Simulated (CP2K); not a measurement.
**One shape, several levels: GaCl3 (gallium trichloride (monomer))**

We compute a comparison of 3 runs (BLYP-D3(BJ)/DZVP-MOLOPT-SR-GTH, PBE/DZVP-MOLOPT-SR-GTH, PBE/TZV2P-MOLOPT-PBE-GTH) of GaCl3 (gallium trichloride (monomer)). 

The results are computed with CP2K 2026.2.

## Step 1: The molecule

GaCl3: 4 atoms, total charge 0, spin state singlet. SMILES: `[Cl][Ga]([Cl])[Cl]`. The coordinates come from a PBE0-D4/def2-TZVP relaxation.

Bond lengths: Cl1–Ga2 2.112 Å, Ga2–Cl3 2.112 Å, Ga2–Cl4 2.112 Å. Angles: Cl1–Ga2–Cl3 120.0°, Cl1–Ga2–Cl4 120.0°, Cl3–Ga2–Cl4 120.0°.

## Step 2: The energy at BLYP-D3(BJ)/DZVP-MOLOPT-SR-GTH (core potential) (run 1)

molecule.xyz reads:

```xyz
4

Cl     0.866700     0.371400     1.887500
Ga     0.013800    -0.015100    -0.005100
Cl    -0.090300    -1.995000    -0.731600
Cl    -0.734700     1.578300    -1.171100
```

molecule.inp reads:

```
&GLOBAL
   PROJECT molecule
   RUN_TYPE ENERGY
   PRINT_LEVEL MEDIUM
&END GLOBAL
&FORCE_EVAL
   METHOD QUICKSTEP
   &DFT
      BASIS_SET_FILE_NAME BASIS_MOLOPT
      POTENTIAL_FILE_NAME GTH_POTENTIALS
      ! Quickstep
      &QS
         METHOD GPW
         EPS_DEFAULT 1.0E-10
      &END QS
      ! real-space grids
      &MGRID
         CUTOFF 400
         REL_CUTOFF 50
         NGRIDS 4
      &END MGRID
      &POISSON
         PERIODIC NONE
         POISSON_SOLVER WAVELET
      &END POISSON
      ! SCF settings
      &SCF
         SCF_GUESS ATOMIC
         EPS_SCF 1.0E-06
         MAX_SCF 40
         &OT
            MINIMIZER DIIS
            PRECONDITIONER FULL_ALL
         &END OT
         &OUTER_SCF
            EPS_SCF 1.0E-06
            MAX_SCF 8
         &END OUTER_SCF
      &END SCF
      &XC
         &XC_FUNCTIONAL BLYP
         &END XC_FUNCTIONAL
         &VDW_POTENTIAL
            POTENTIAL_TYPE PAIR_POTENTIAL
            &PAIR_POTENTIAL
               TYPE DFTD3(BJ)
               PARAMETER_FILE_NAME dftd3.dat
               REFERENCE_FUNCTIONAL BLYP
               R_CUTOFF 15
            &END PAIR_POTENTIAL
         &END VDW_POTENTIAL
      &END XC
      &PRINT
         &MOMENTS
            PERIODIC F
            REFERENCE COM
            MAX_MOMENT 1
         &END MOMENTS
         &MO_CUBES
            NLUMO 1
            NHOMO -1
            WRITE_CUBE F
         &END MO_CUBES
         &HIRSHFELD OFF
         &END HIRSHFELD
      &END PRINT
   &END DFT
   &SUBSYS
      ! box in angstrom
      &CELL
         ABC 13.6 13.6 13.6
         PERIODIC NONE
      &END CELL
      &TOPOLOGY
         COORD_FILE_NAME molecule.xyz
         COORD_FILE_FORMAT XYZ
         &CENTER_COORDINATES
         &END CENTER_COORDINATES
      &END TOPOLOGY
      &KIND Cl
         BASIS_SET DZVP-MOLOPT-SR-GTH-q7
         POTENTIAL GTH-BLYP-q7
      &END KIND
      &KIND Ga
         BASIS_SET DZVP-MOLOPT-SR-GTH-q13
         POTENTIAL GTH-BLYP-q13
      &END KIND
   &END SUBSYS
&END FORCE_EVAL
```

The run is started by

```
$ OMP_NUM_THREADS=1 cp2k.psmp -i molecule.inp -o molecule.out
```

Output:

```text
CP2K| version string:                                       CP2K version 2026.2
[...]
 GLOBAL| Method name                                                        CP2K
[...]
 GLOBAL| Run type                                                         ENERGY
[...]
 DFT| Spin restricted Kohn-Sham (RKS) calculation                            RKS
 DFT| Multiplicity                                                             1
[...]
 DFT| Charge                                                                   0
[...]
 FUNCTIONAL| BECKE88:
 FUNCTIONAL| LYP:
[...]
 QS| Method:                                                                 GPW
[...]
 QS| Density cutoff [a.u.]:                                                200.0
[...]
 QS| Relative density cutoff [a.u.]:                                        25.0
[...]
                             - Atoms:                                          4
[...]
                             - Spherical basis functions:                     64
[...]
 Number of electrons:                                                         34
[...]
     1 OT DIIS     0.15E+00    9.2     0.16134321      -118.0504802568 -1.18E+02
[...]
  *** SCF run converged in    25 steps ***
[...]
  Overlap energy of the core charge distribution:               0.00000002890280
  Self energy of the core charge distribution:               -198.43522137125171
  Core Hamiltonian energy:                                     52.66518311174698
  Hartree energy:                                              45.25803393766486
  Exchange-correlation energy:                                -18.82961205943303
  Dispersion energy:                                           -0.01055831035826
  Total energy:                                              -119.35217466272836
[...]
 ENERGY| Total FORCE_EVAL ( QS ) energy [hartree]           -119.352174662728359
[...]
```

Run time: 3.4 min. Hardware: 1 thread of Arm Neoverse N1, shared host; peak memory 1.9 GiB.

## Step 3: A single-point energy at PBE/DZVP-MOLOPT-SR-GTH (core potential) (run 2)

molecule.xyz is that of step 2.

run.inp reads:

```
&GLOBAL
 PROJECT run
 RUN_TYPE ENERGY
 PRINT_LEVEL MEDIUM
&END GLOBAL
&FORCE_EVAL
 METHOD Quickstep
 &DFT
  BASIS_SET_FILE_NAME BASIS_MOLOPT
  POTENTIAL_FILE_NAME GTH_POTENTIALS
  &QS
   METHOD GPW
   EPS_DEFAULT 1.0E-10
  &END QS
  &MGRID
   CUTOFF 400
   REL_CUTOFF 50
   NGRIDS 4
  &END MGRID
  &POISSON
   PERIODIC NONE
   POISSON_SOLVER WAVELET
  &END POISSON
  &SCF
   SCF_GUESS ATOMIC
   EPS_SCF 1.0E-06
   MAX_SCF 50
   &OT
    MINIMIZER DIIS
    PRECONDITIONER FULL_ALL
   &END OT
   &OUTER_SCF
    EPS_SCF 1.0E-06
    MAX_SCF 8
   &END OUTER_SCF
  &END SCF
  &XC
   &XC_FUNCTIONAL PBE
   &END XC_FUNCTIONAL
  &END XC
  &PRINT
   &MOMENTS
    PERIODIC F
    REFERENCE COM
    MAX_MOMENT 1
   &END MOMENTS
   &MO_CUBES
    NLUMO 5
    NHOMO -1
    WRITE_CUBE F
   &END MO_CUBES
   &HIRSHFELD OFF
   &END HIRSHFELD
  &END PRINT
 &END DFT
 &SUBSYS
  &CELL
   ABC 13.6 13.6 13.6
   PERIODIC NONE
  &END CELL
  &TOPOLOGY
   COORD_FILE_NAME molecule.xyz
   COORD_FILE_FORMAT XYZ
   &CENTER_COORDINATES
   &END CENTER_COORDINATES
  &END TOPOLOGY
  &KIND Cl
   BASIS_SET DZVP-MOLOPT-SR-GTH-q7
   POTENTIAL GTH-PBE-q7
  &END KIND
  &KIND Ga
   BASIS_SET DZVP-MOLOPT-SR-GTH-q13
   POTENTIAL GTH-PBE-q13
  &END KIND
 &END SUBSYS
&END FORCE_EVAL
```

The run is started by

```
$ OMP_NUM_THREADS=1 cp2k.psmp -i run.inp > run.out 2>&1
```

Output:

```text
CP2K| version string:                                       CP2K version 2026.2
[...]
 GLOBAL| Method name                                                        CP2K
[...]
 GLOBAL| Run type                                                         ENERGY
[...]
 DFT| Spin restricted Kohn-Sham (RKS) calculation                            RKS
 DFT| Multiplicity                                                             1
[...]
 DFT| Charge                                                                   0
[...]
 FUNCTIONAL| PBE:
 QS| Method:                                                                 GPW
[...]
 QS| Density cutoff [a.u.]:                                                200.0
[...]
 QS| Relative density cutoff [a.u.]:                                        25.0
[...]
                             - Atoms:                                          4
[...]
                             - Spherical basis functions:                     64
[...]
 Number of electrons:                                                         34
[...]
     1 OT DIIS     0.15E+00    9.6     0.16166104      -118.3182542730 -1.18E+02
[...]
    24 OT DIIS     0.15E+00    8.3     0.00000091      -119.6362998425 -1.43E-10
  *** SCF run converged in    24 steps ***
[...]
  Overlap energy of the core charge distribution:               0.00000002890280
  Self energy of the core charge distribution:               -198.43522137125171
  Core Hamiltonian energy:                                     52.49687830328201
  Hartree energy:                                              45.23720599331982
  Exchange-correlation energy:                                -18.93516279671775
  Total energy:                                              -119.63629984246484
[...]
 HOMO - LUMO gap [eV] :    4.924538
 ENERGY| Total FORCE_EVAL ( QS ) energy [hartree]           -119.636299842464837
[...]
```

Run time: 3.4 min. Hardware: 1 thread of Arm Neoverse N1, shared host; peak memory 1.9 GiB.

## Step 4: A single-point energy at PBE/TZV2P-MOLOPT-PBE-GTH (core potential) (run 3)

molecule.xyz is that of step 3.

gas.inp reads:

```
&GLOBAL
 PROJECT_NAME gas
 RUN_TYPE ENERGY
 PRINT_LEVEL MEDIUM
&END
&FORCE_EVAL
 METHOD QS
 &DFT
  BASIS_SET_FILE_NAME BASIS_MOLOPT_UZH
  POTENTIAL_FILE_NAME POTENTIAL_UZH
  CHARGE 0
  MULTIPLICITY 1
  &QS
   METHOD GPW
   EPS_DEFAULT 1.0E-10
  &END
  &MGRID
   CUTOFF 400
   REL_CUTOFF 50
   NGRIDS 4
  &END
  ! cluster boundary conditions
  &POISSON
   PERIODIC NONE
   POISSON_SOLVER WAVELET
  &END
  &SCF
   SCF_GUESS ATOMIC
   EPS_SCF 1.0E-06
   MAX_SCF 40
   &OT ON
    MINIMIZER DIIS
    PRECONDITIONER FULL_ALL
   &END
   &OUTER_SCF
    EPS_SCF 1.0E-06
    MAX_SCF 8
   &END
  &END
  ! functional
  &XC
   &XC_FUNCTIONAL PBE
   &END
  &END
  ! extra output
  &PRINT
   &MOMENTS
    PERIODIC F
    REFERENCE COM
    MAX_MOMENT 1
   &END
   &MO_CUBES
    NLUMO 1
    NHOMO -1
    WRITE_CUBE F
   &END
   &HIRSHFELD OFF
   &END
  &END
 &END
 &SUBSYS
  &CELL
   ABC [angstrom] 13.6 13.6 13.6
   PERIODIC NONE
  &END
  &TOPOLOGY
   COORD_FILE_NAME molecule.xyz
   COORD_FILE_FORMAT XYZ
   &CENTER_COORDINATES
   &END
  &END
  &KIND Cl
   BASIS_SET TZV2P-MOLOPT-PBE-GTH-q7
   POTENTIAL GTH-PBE-q7
  &END
  &KIND Ga
   BASIS_SET TZV2P-MOLOPT-PBE-GTH-q13
   POTENTIAL GTH-PBE-q13
  &END
 &END
&END
```

The run is started by

```
$ OMP_NUM_THREADS=1 cp2k.psmp gas.inp > gas.out
```

Output:

```text
CP2K| version string:                                       CP2K version 2026.2
[...]
 GLOBAL| Method name                                                        CP2K
[...]
 GLOBAL| Run type                                                         ENERGY
[...]
 DFT| Spin restricted Kohn-Sham (RKS) calculation                            RKS
 DFT| Multiplicity                                                             1
[...]
 DFT| Charge                                                                   0
[...]
 FUNCTIONAL| PBE:
 QS| Method:                                                                 GPW
[...]
 QS| Density cutoff [a.u.]:                                                200.0
[...]
 QS| Relative density cutoff [a.u.]:                                        25.0
[...]
                             - Atoms:                                          4
[...]
                             - Spherical basis functions:                    128
[...]
 Number of electrons:                                                         34
[...]
     1 OT DIIS     0.15E+00    9.8     0.07826442      -118.4248039031 -1.18E+02
[...]
    24 OT DIIS     0.15E+00    8.5     0.00000083      -119.6448996244 -8.84E-11
  *** SCF run converged in    24 steps ***
[...]
  Overlap energy of the core charge distribution:               0.00000002907419
  Self energy of the core charge distribution:               -198.39891052753438
  Core Hamiltonian energy:                                     52.39852091393672
  Hartree energy:                                              45.28126796731335
  Exchange-correlation energy:                                -18.92577800714526
  Total energy:                                              -119.64489962435539
[...]
 HOMO - LUMO gap [eV] :    4.932419
 ENERGY| Total FORCE_EVAL ( QS ) energy [hartree]           -119.644899624355389
[...]
```

Wall time 3.6 min (1 thread of Arm Neoverse N1, shared host); peak memory 1.9 GiB.

## Step 5: The series

```csv
run,level,core potential,iteration cap,energy (Eh),dipole moment (D),HOMO energy (eV),LUMO energy (eV),wall time
1,BLYP-D3(BJ)/DZVP-MOLOPT-SR-GTH (core potential),GTH-BLYP,40,-119.352175,0.01,-7.75,-2.94,3.4 min
2,PBE/DZVP-MOLOPT-SR-GTH (core potential),GTH-PBE,50,-119.636300,0.00,-7.94,-3.02,3.4 min
3,PBE/TZV2P-MOLOPT-PBE-GTH (core potential),GTH-PBE,40,-119.644900,0.00,-8.05,-3.12,3.6 min
```

## Step 6: What came out

| quantity | value |
| --- | --- |
| run 3: total energy | -119.64490 Eh |
| run 3: dipole moment | 0.00 D |
| run 3: HOMO energy | -8.05 eV |
| run 3: LUMO energy | -3.12 eV |
| run 3: HOMO–LUMO gap | 4.93 eV |

The HOMO–LUMO gap runs from 4.81 eV (BLYP-D3(BJ)/DZVP-MOLOPT-SR-GTH) to 4.93 eV (PBE/TZV2P-MOLOPT-PBE-GTH). The two ends differ in method and basis. Totals of different functionals can't be ranked against each other. All runs together took 10 min, the longest 3.6 min.
